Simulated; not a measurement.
# LiRh: the cost of one run

Computed with an electronic-structure code, driven from Python. The levels of theory stand in the script.

**1. The structure**

It takes space group P-6m2 (No. 187, hexagonal). The conventional cell has a = 2.652 Å, b = 2.652 Å, c = 4.327 Å, α = 90.00°, β = 90.00°, γ = 120.00°. Li (site symmetry -6m2) is surrounded by 6 Rh at 2.65 Å and 6 Li at 2.65 Å. Around Rh (site symmetry -6m2) lie 6 Li at 2.65 Å and 6 Rh at 2.65 Å.

The script holds or builds the structure itself.

**2. The script**

The input, lirh_xc.py:

```python
'''Functional comparison for LiRh (totals differ with the potentials too).'''

import warnings

import dft as az
import pandas as pd
from pymatgen.core import Lattice, Structure
from pymatgen.io.ase import AseAtomsAdaptor


def main() -> None:
    warnings.simplefilter('ignore', az.DeckWarning)

    pmg_structure = Structure(
        Lattice([[2.6523, 0.0, 0.0], [-1.32615, 2.29696, 0.0], [0.0, 0.0, 4.326604]]),
        ['Li', 'Rh'],
        [
            [0.0, 0.0, 0.5],
            [2 / 3, 1 / 3, 0.0],
        ],
    )
    crystal = az.Crystal.from_ase(AseAtomsAdaptor.get_atoms(pmg_structure))

    job = (
        crystal.calculation()
        .mixing('broyden', ndim=4, beta=0.4)
        .kpoints(12, 12, 7, shift=0.5)  # the mesh must be finer for metals
        .occupations(az.OccupationsMethod.FERMI_DIRAC, width=0.3)  # smearing steadies the SCF of a metal
        .scf(extra_bands=6, lower_state_search='off')
        .basis(20 * az.Ry)
        .stress()  # positive in compression
    )

    rows = []
    for value in ['pbesol', 'lda', 'blyp']:
        summary = job.functional(value).run().report
        rows.append((value, summary['free_energy_ev'] / len(summary['lattice']['sites']), summary['n_iterations'], sum(summary['stress_gpa'][i][i] for i in range(3)) / 3, summary['n_kpoints']))

    table = pd.DataFrame(rows, columns=['functional', 'F/atom (eV)', 'iterations', 'P (GPa)', 'k-points'])
    print(table.round(5).to_string(index=False))


if __name__ == '__main__':
    main()
```

**3. Running it**

Command:

```console
$ python lirh_xc.py
```

**Question.** How long does this script take on 1 thread of Arm Neoverse V1, shared host, and how much memory does it need?

About 13 s, with a peak of 0.48 GiB.
